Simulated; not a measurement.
# MgH4Cl2O2: a short molecular-dynamics run, part 2 of 2

Aim: set MgH4Cl2O2 (a randomly packed cell, 9 atoms, not relaxed) in motion for 20 steps of 0.25 fs at constant energy, with velocities drawn for 2000 K, and see how temperature, energy and positions respond.

DFT PBE, plane waves, PAW, scalar-relativistic, no spin polarisation. Earlier steps stand in the parts before.

### Step 3. The output, continued

The log, continued:

```text
SCF iter   2: F=-5268.520983 eV  HF=-5268.520983 eV  |F-HF|=3.77e-9  |Δ(HF+E_count)|=   1.29e-8  S|Δr|=    0.00e0  Δρ=2.14e-6  dr2=5.70e-9  ethr=2.25e-11  ⟨swp⟩=3.0  Hψ=1880  notcnv=0
SCF 7 converged in 2 iterations: F = -5268.520983 eV  dr2 = 5.70e-9
md step     6: t =     1.50 fs  T =  2013.4 K  F+E_penalty+E_count = -5268.52098287 eV  E_kin = 2.082032 eV  conserved = -5266.43895061 eV  (2 SCF iters)
SCF iter   1: F=—  HF=-5268.539902 eV  |F-HF|=—  |Δ(HF+E_count)|=         —  Δρ=1.32e-5  dr2=1.66e-7  ethr=1.36e-9  ⟨swp⟩=2.1  Hψ=862  notcnv=0  defer=18
preconditioner: auto → LDOS  [metal: Δε(μ)=0.070 eV  Ē_g=10.055 eV  σ=0.150 eV  W_gap=0.28  n_scr=24 (ndim 8)  ℏωp=19.3 eV  f_vac=0.011  D(μ)=4.65/eV (n_scr^D=38)  β→1.0]
SCF iter   2: F=—  HF=-5268.539902 eV  |F-HF|=—  |Δ(HF+E_count)|=   3.30e-9  S|Δr|=    0.00e0  Δρ=7.68e-6  dr2=6.99e-8  ethr=4.16e-10  ⟨swp⟩=2.0  Hψ=890  notcnv=0  defer=18
SCF iter   3: F=-5268.539902 eV  HF=-5268.539902 eV  |F-HF|=9.01e-10  |Δ(HF+E_count)|=   1.66e-8  S|Δr|=    0.00e0  Δρ=1.04e-6  dr2=1.61e-9  ethr=2.25e-11  ⟨swp⟩=3.0  Hψ=1887  notcnv=0
SCF 8 converged in 3 iterations: F = -5268.539902 eV  dr2 = 1.61e-9
md step     7: t =     1.75 fs  T =  2031.7 K  F+E_penalty+E_count = -5268.53990167 eV  E_kin = 2.100958 eV  conserved = -5266.43894401 eV  (3 SCF iters)
SCF iter   1: F=—  HF=-5268.563788 eV  |F-HF|=—  |Δ(HF+E_count)|=         —  Δρ=8.02e-6  dr2=6.12e-8  ethr=4.16e-9  ⟨swp⟩=1.0  Hψ=810  notcnv=0  defer=18
preconditioner: auto → LDOS  [metal: Δε(μ)=0.063 eV  Ē_g=10.061 eV  σ=0.150 eV  W_gap=0.25  n_scr=24 (ndim 8)  ℏωp=19.3 eV  f_vac=0.012  D(μ)=4.53/eV (n_scr^D=34)  β→1.0]
SCF iter   2: F=-5268.563788 eV  HF=-5268.563788 eV  |F-HF|=5.34e-9  |Δ(HF+E_count)|=   9.93e-9  S|Δr|=    0.00e0  Δρ=2.63e-6  dr2=7.49e-9  ethr=2.25e-11  ⟨swp⟩=3.0  Hψ=1992  notcnv=0
SCF 9 converged in 2 iterations: F = -5268.563788 eV  dr2 = 7.49e-9
md step     8: t =     2.00 fs  T =  2054.8 K  F+E_penalty+E_count = -5268.56378832 eV  E_kin = 2.124852 eV  conserved = -5266.43893586 eV  (2 SCF iters)
[... from here on, the SCF cycles and remarks between the steps are left out ...]
md step     9: t =     2.25 fs  T =  2082.9 K  F+E_penalty+E_count = -5268.59279954 eV  E_kin = 2.153873 eV  conserved = -5266.43892639 eV  (3 SCF iters)
md step    10: t =     2.50 fs  T =  2116.1 K  F+E_penalty+E_count = -5268.62711907 eV  E_kin = 2.188203 eV  conserved = -5266.43891575 eV  (8 SCF iters)
md step    11: t =     2.75 fs  T =  2154.6 K  F+E_penalty+E_count = -5268.66695559 eV  E_kin = 2.228052 eV  conserved = -5266.43890402 eV  (3 SCF iters)
md step    12: t =     3.00 fs  T =  2198.7 K  F+E_penalty+E_count = -5268.71254129 eV  E_kin = 2.273650 eV  conserved = -5266.43889129 eV  (2 SCF iters)
md step    13: t =     3.25 fs  T =  2248.6 K  F+E_penalty+E_count = -5268.76413174 eV  E_kin = 2.325254 eV  conserved = -5266.43887748 eV  (3 SCF iters)
md step    14: t =     3.50 fs  T =  2304.6 K  F+E_penalty+E_count = -5268.82200706 eV  E_kin = 2.383145 eV  conserved = -5266.43886244 eV  (3 SCF iters)
md step    15: t =     3.75 fs  T =  2367.0 K  F+E_penalty+E_count = -5268.88647431 eV  E_kin = 2.447628 eV  conserved = -5266.43884595 eV  (2 SCF iters)
md step    16: t =     4.00 fs  T =  2436.0 K  F+E_penalty+E_count = -5268.95787046 eV  E_kin = 2.519042 eV  conserved = -5266.43882796 eV  (3 SCF iters)
md step    17: t =     4.25 fs  T =  2512.1 K  F+E_penalty+E_count = -5269.03656431 eV  E_kin = 2.597756 eV  conserved = -5266.43880870 eV  (3 SCF iters)
md step    18: t =     4.50 fs  T =  2595.7 K  F+E_penalty+E_count = -5269.12295631 eV  E_kin = 2.684168 eV  conserved = -5266.43878848 eV  (2 SCF iters)
md step    19: t =     4.75 fs  T =  2687.1 K  F+E_penalty+E_count = -5269.21747520 eV  E_kin = 2.778707 eV  conserved = -5266.43876786 eV  (3 SCF iters)
iter 1 solved again at ethr=3.87e-6 eV; its pass at ethr=3.10e-3 eV (dr2=1.55e-3 eV) is discarded
SCF iter   1: F=—  HF=-5269.320763 eV  |F-HF|=—  |Δ(HF+E_count)|=         —  Δρ=1.35e-3  dr2=1.46e-3  ethr=3.87e-6  ⟨swp⟩=2.0  Hψ=2573  notcnv=0
preconditioner: auto → LDOS  [metal: Δε(μ)=0.025 eV  Ē_g=10.206 eV  σ=0.150 eV  W_gap=0.11  n_scr=24 (ndim 8)  ℏωp=19.3 eV  f_vac=0.018  D(μ)=3.15/eV (n_scr^D=20)  β→1.0]
SCF iter   2: F=—  HF=-5269.320616 eV  |F-HF|=—  |Δ(HF+E_count)|=   1.47e-4  S|Δr|=    0.00e0  Δρ=5.48e-4  dr2=3.28e-4  ethr=3.65e-6  ⟨swp⟩=2.0  Hψ=865  notcnv=0
SCF iter   3: F=—  HF=-5269.320581 eV  |F-HF|=—  |Δ(HF+E_count)|=   3.47e-5  S|Δr|=    0.00e0  Δρ=2.62e-4  dr2=8.36e-5  ethr=8.20e-7  ⟨swp⟩=2.0  Hψ=794  notcnv=0
SCF iter   4: F=—  HF=-5269.320575 eV  |F-HF|=—  |Δ(HF+E_count)|=   5.88e-6  S|Δr|=    0.00e0  Δρ=5.63e-5  dr2=3.86e-6  ethr=2.09e-7  ⟨swp⟩=1.0  Hψ=522  notcnv=0
SCF iter   5: F=—  HF=-5269.320572 eV  |F-HF|=—  |Δ(HF+E_count)|=   2.69e-6  S|Δr|=    0.00e0  Δρ=1.50e-5  dr2=1.98e-7  ethr=9.64e-9  ⟨swp⟩=2.0  Hψ=744  notcnv=0
SCF iter   6: F=—  HF=-5269.320572 eV  |F-HF|=—  |Δ(HF+E_count)|=   4.22e-8  S|Δr|=    0.00e0  Δρ=5.51e-6  dr2=3.79e-8  ethr=4.95e-10  ⟨swp⟩=2.1  Hψ=809  notcnv=0
SCF iter   7: F=-5269.320572 eV  HF=-5269.320572 eV  |F-HF|=9.97e-10  |Δ(HF+E_count)|=  2.20e-10  S|Δr|=    0.00e0  Δρ=1.32e-6  dr2=2.12e-9  ethr=2.25e-11  ⟨swp⟩=4.0  Hψ=1606  notcnv=0
SCF 21 converged in 7 iterations: F = -5269.320572 eV  dr2 = 2.12e-9
md step    20: t =     5.00 fs  T =  2786.8 K  F+E_penalty+E_count = -5269.32057234 eV  E_kin = 2.881825 eV  conserved = -5266.43874740 eV  (7 SCF iters)
SCF converged after 7 iterations
Stability not checked: this state was not tested for a lower state beside it, because cold or Methfessel-Paxton smearing, or corrected tetrahedra, fill the levels in a way that the test cannot read (fill_not_monotonic; see scf.lower_state_search)
Free energy (F): -5269.320572 eV
Harris-Foulkes:  -5269.320572 eV  (|F-HF|=9.97e-10)
Internal energy: -5269.326948 eV  (E = F + TS)
E sigma→0 (E₀):  -5269.322698 eV
Entropy (-TS):   0.006376 eV (0.708 meV/atom)
Fermi energy:    2.647184 eV
Step filling:    the computed levels leave a gap of 0.0091 eV = 0.1 smearing widths at the electron count; against every level under it full and every level over it empty, smearing changes F+E_penalty+E_count by -4.054 meV and its σ→0 estimate by -6.179 meV
--- Per-component energies (eV) ---
  E_band       = -512.664437
  E_kinetic    = 769.926437
  E_local      = -3050.743511  (includes V_loc(G=0)·N_el)
  E_nonlocal   = 253.308946
  E_hartree    = 1053.805737
  E_xc         = -414.406252
  E_vxc        = -499.971912  (∫ρ·V_xc dr)
  E_paw        = -1925.278804  (= ΣΔE_a)
  E_vpaw       = -92.796568  (= ΣTr[D̂ρ^β])
  E_aug_tail   = 0.001562  (compensation charges beyond the density's cutoff)
  E_ewald      = -1955.941064
  E_smearing   = 0.006376  (= −TS)
  E_closure    = -0.000000  (closes the sum)
  Σ components = -5269.320572   (vs F -5269.320572, Δ=0.00e0)
--- Forces (eV/Å), atoms counted from 1 ---
  atom   1  Mg     0.24849338    -0.05739575    -0.96420617
  atom   2  Cl    -0.44873103    -0.36246937    -1.65382805
  atom   3  Cl    -1.07799950     0.53131241     0.42781142
  atom   4  O     -0.96518879     0.76055094     1.42890947
  atom   5  O     -0.34525127    -0.08327123    -0.26216910
  atom   6  H     -0.64264951    -0.80457404     2.40125097
  atom   7  H      1.80139408    -0.12770646    -0.14556976
  atom   8  H      0.46740703     0.14239307    -0.72751185
  atom   9  H      0.96293006     0.00106642    -0.50447553
  max |Σ_I F_I| component: 4.04e-4 eV/Å
--- MD trajectory: 20 steps, t = 0.0 → 5.0 fs ---
  final state: T = 2786.8 K   F+E_penalty+E_count = -5269.32057234 eV   E_kin = 2.881825 eV
  conserved energy: peak-to-peak 2.115e-4 eV (2.350e-5 eV/atom) over 5.0 fs
```

Wall time 42 s (2 threads of an Arm CPU, shared host); peak memory 0.37 GiB.

### Step 4. What the atoms did

One step in 2; energies are changes from step 0; msd is the mean square displacement from the start, the centre of mass held:

| time (fs) | T (K) | potential energy change (meV/atom) | total energy change (meV/atom) | msd H (Å²) | msd O (Å²) | msd Cl (Å²) | msd Mg (Å²) |
| --- | --- | --- | --- | --- | --- | --- | --- |
| 0.0 | 2000 | 0.0 | 0.00 | 0.000 | 0.000 | 0.000 | 0.000 |
| 0.5 | 1986 | 1.6 | 0.00 | 0.001 | 0.000 | 0.000 | 0.000 |
| 1.0 | 1991 | 1.1 | 0.00 | 0.003 | 0.000 | 0.000 | 0.000 |
| 1.5 | 2013 | -1.5 | 0.00 | 0.006 | 0.001 | 0.000 | 0.000 |
| 2.0 | 2055 | -6.3 | 0.00 | 0.011 | 0.001 | 0.001 | 0.001 |
| 2.5 | 2116 | -13.3 | 0.00 | 0.017 | 0.002 | 0.001 | 0.001 |
| 3.0 | 2199 | -22.8 | 0.01 | 0.025 | 0.003 | 0.002 | 0.001 |
| 3.5 | 2305 | -35.0 | 0.01 | 0.034 | 0.004 | 0.002 | 0.002 |
| 4.0 | 2436 | -50.1 | 0.01 | 0.047 | 0.006 | 0.003 | 0.003 |
| 4.5 | 2596 | -68.4 | 0.02 | 0.062 | 0.007 | 0.004 | 0.003 |
| 5.0 | 2787 | -90.4 | 0.02 | 0.080 | 0.009 | 0.005 | 0.004 |

time (fs), T (K) and a bar:
```
      0.0       2000 #
      0.2       1991 
      0.5       1986 
      0.8       1986 
      1.0       1991 
      1.2       2000 #
      1.5       2013 #
      1.8       2032 ##
      2.0       2055 ###
      2.2       2083 ####
      2.5       2116 #####
      2.8       2155 ######
      3.0       2199 ########
      3.2       2249 ##########
      3.5       2305 ############
      3.8       2367 ##############
      4.0       2436 #################
      4.2       2512 ####################
      4.5       2596 #######################
      4.8       2687 ##########################
      5.0       2787 ##############################
```

### Step 5. Snapshots as a file

Positions (Å) and forces (eV/Å):

```xyz
9
Lattice="3.969 -0.300 -0.203 0.353 5.013 0.140 0.322 -0.356 5.919" Properties=species:S:1:pos:R:3:forces:R:3 pbc="T T T" time_fs=0.5 T=1986 dE=0.0142
Mg    1.605    4.751    0.172    0.019   -0.121   -0.928
Cl    3.461    1.217    1.640    0.146   -0.941   -1.629
Cl    3.245    3.658    2.961   -0.991    1.013    0.303
O     3.558    0.484    4.310   -0.655    0.413    1.178
O     3.722    2.422    5.257    0.226    0.156   -0.035
H     1.648    2.207    2.454   -0.112   -0.600    1.578
H     0.549    2.187    3.647    0.898   -0.711    0.703
H     1.855    1.502    4.404    0.159    0.223   -0.814
H     1.465    0.513    2.425    0.310    0.567   -0.357
9
Lattice="3.969 -0.300 -0.203 0.353 5.013 0.140 0.322 -0.356 5.919" Properties=species:S:1:pos:R:3:forces:R:3 pbc="T T T" time_fs=1.2 T=2000 dE=0.0002
Mg    1.614    4.754    0.170    0.057   -0.106   -0.922
Cl    3.458    1.211    1.646    0.085   -0.858   -1.619
Cl    3.248    3.669    2.965   -1.039    0.970    0.309
O     3.552    0.482    4.310   -0.692    0.464    1.212
O     3.714    2.409    5.245    0.139    0.128   -0.053
H     1.638    2.237    2.446   -0.158   -0.546    1.664
H     0.541    2.152    3.616    0.996   -0.679    0.581
H     1.876    1.518    4.386    0.235    0.195   -0.783
H     1.486    0.506    2.394    0.379    0.434   -0.389
9
Lattice="3.969 -0.300 -0.203 0.353 5.013 0.140 0.322 -0.356 5.919" Properties=species:S:1:pos:R:3:forces:R:3 pbc="T T T" time_fs=2.0 T=2055 dE=-0.0567
Mg    1.623    4.756    0.167    0.095   -0.091   -0.921
Cl    3.454    1.205    1.651    0.011   -0.771   -1.618
Cl    3.251    3.679    2.968   -1.076    0.921    0.324
O     3.545    0.481    4.311   -0.735    0.513    1.251
O     3.707    2.396    5.233    0.049    0.093   -0.080
H     1.627    2.265    2.447   -0.225   -0.526    1.773
H     0.539    2.112    3.588    1.117   -0.642    0.452
H     1.899    1.535    4.363    0.300    0.178   -0.766
H     1.509    0.502    2.361    0.464    0.325   -0.415
9
Lattice="3.969 -0.300 -0.203 0.353 5.013 0.140 0.322 -0.356 5.919" Properties=species:S:1:pos:R:3:forces:R:3 pbc="T T T" time_fs=2.5 T=2116 dE=-0.1200
Mg    1.629    4.758    0.165    0.121   -0.082   -0.921
Cl    3.452    1.201    1.655   -0.047   -0.710   -1.620
Cl    3.252    3.687    2.971   -1.092    0.882    0.340
O     3.540    0.480    4.311   -0.767    0.547    1.279
O     3.702    2.387    5.225   -0.013    0.067   -0.103
H     1.619    2.282    2.454   -0.279   -0.530    1.857
H     0.540    2.084    3.571    1.211   -0.608    0.361
H     1.915    1.547    4.346    0.337    0.171   -0.760
H     1.525    0.500    2.338    0.530    0.262   -0.432
9
Lattice="3.969 -0.300 -0.203 0.353 5.013 0.140 0.322 -0.356 5.919" Properties=species:S:1:pos:R:3:forces:R:3 pbc="T T T" time_fs=3.0 T=2199 dE=-0.2054
Mg    1.635    4.759    0.163    0.146   -0.075   -0.924
Cl    3.450    1.196    1.658   -0.112   -0.646   -1.623
Cl    3.254    3.694    2.973   -1.102    0.836    0.358
O     3.536    0.479    4.312   -0.801    0.583    1.307
O     3.697    2.379    5.217   -0.076    0.040   -0.130
H     1.611    2.297    2.464   -0.342   -0.549    1.949
H     0.544    2.054    3.554    1.314   -0.559    0.267
H     1.932    1.559    4.326    0.370    0.166   -0.756
H     1.543    0.499    2.314    0.603    0.204   -0.449
9
Lattice="3.969 -0.300 -0.203 0.353 5.013 0.140 0.322 -0.356 5.919" Properties=species:S:1:pos:R:3:forces:R:3 pbc="T T T" time_fs=3.8 T=2367 dE=-0.3794
Mg    1.643    4.762    0.160    0.184   -0.066   -0.933
Cl    3.446    1.190    1.663   -0.222   -0.543   -1.628
Cl    3.257    3.705    2.977   -1.104    0.745    0.386
O     3.528    0.478    4.313   -0.857    0.644    1.351
O     3.689    2.366    5.205   -0.174   -0.003   -0.177
H     1.596    2.318    2.489   -0.447   -0.608    2.103
H     0.557    2.007    3.531    1.484   -0.450    0.120
H     1.959    1.578    4.294    0.411    0.159   -0.750
H     1.573    0.499    2.276    0.725    0.122   -0.473
9
Lattice="3.969 -0.300 -0.203 0.353 5.013 0.140 0.322 -0.356 5.919" Properties=species:S:1:pos:R:3:forces:R:3 pbc="T T T" time_fs=4.5 T=2596 dE=-0.6159
Mg    1.652    4.764    0.157    0.223   -0.060   -0.949
Cl    3.443    1.184    1.668   -0.350   -0.436   -1.639
Cl    3.259    3.716    2.981   -1.093    0.626    0.413
O     3.521    0.478    4.315   -0.919    0.712    1.398
O     3.682    2.353    5.193   -0.276   -0.050   -0.228
H     1.579    2.335    2.525   -0.563   -0.709    2.277
H     0.578    1.958    3.508    1.671   -0.281   -0.037
H     1.989    1.599    4.258    0.445    0.151   -0.740
H     1.607    0.498    2.235    0.863    0.046   -0.495
9
Lattice="3.969 -0.300 -0.203 0.353 5.013 0.140 0.322 -0.356 5.919" Properties=species:S:1:pos:R:3:forces:R:3 pbc="T T T" time_fs=5.0 T=2787 dE=-0.8135
Mg    1.658    4.766    0.155    0.248   -0.057   -0.964
Cl    3.440    1.180    1.671   -0.449   -0.362   -1.654
Cl    3.261    3.724    2.984   -1.078    0.531    0.428
O     3.516    0.477    4.317   -0.965    0.761    1.429
O     3.677    2.344    5.185   -0.345   -0.083   -0.262
H     1.566    2.345    2.556   -0.643   -0.805    2.401
H     0.596    1.924    3.492    1.801   -0.128   -0.146
H     2.009    1.612    4.231    0.467    0.142   -0.728
H     1.632    0.499    2.206    0.963    0.001   -0.504
```

### Step 6. Outcome

What follows sums up all 2 parts.

```
                             quantity                                    value
                               length                      20 steps of 0.25 fs
     temperature, first and last step                          2000 and 2787 K
             temperature, second half         mean 2401 K, from 2116 to 2787 K
        potential energy, second half              -46 meV/atom from the start
   largest change of the total energy                            0.02 meV/atom
mean square displacement, second half  H 0.044, O 0.005, Cl 0.003, Mg 0.002 Å²
```

In words: The temperature starts at 2000 K and averages 2401 K in the second half, where it still rises, from 2116 to 2787 K; the start was no minimum (force components up to 1.6 eV/Å), and the potential energy that it sheds (46 meV/atom) turns into motion. The total energy strays from its start by at most 0.02 meV/atom, under 0.1 % of the mean kinetic energy, so a step of 0.25 fs is short enough over this time. Over the second half H atoms stand 0.2 Å (root mean square) from where they began, and the farthest move is 0.3 Å. Settings off the usual here: scf.algorithm, kpoints.mp_grid.shift, basis.xc_grid. A run of 5 fs with 9 atoms shows the motion but fixes no equilibrium value. The nuclei move classically, without zero-point motion, which matters most for hydrogen.
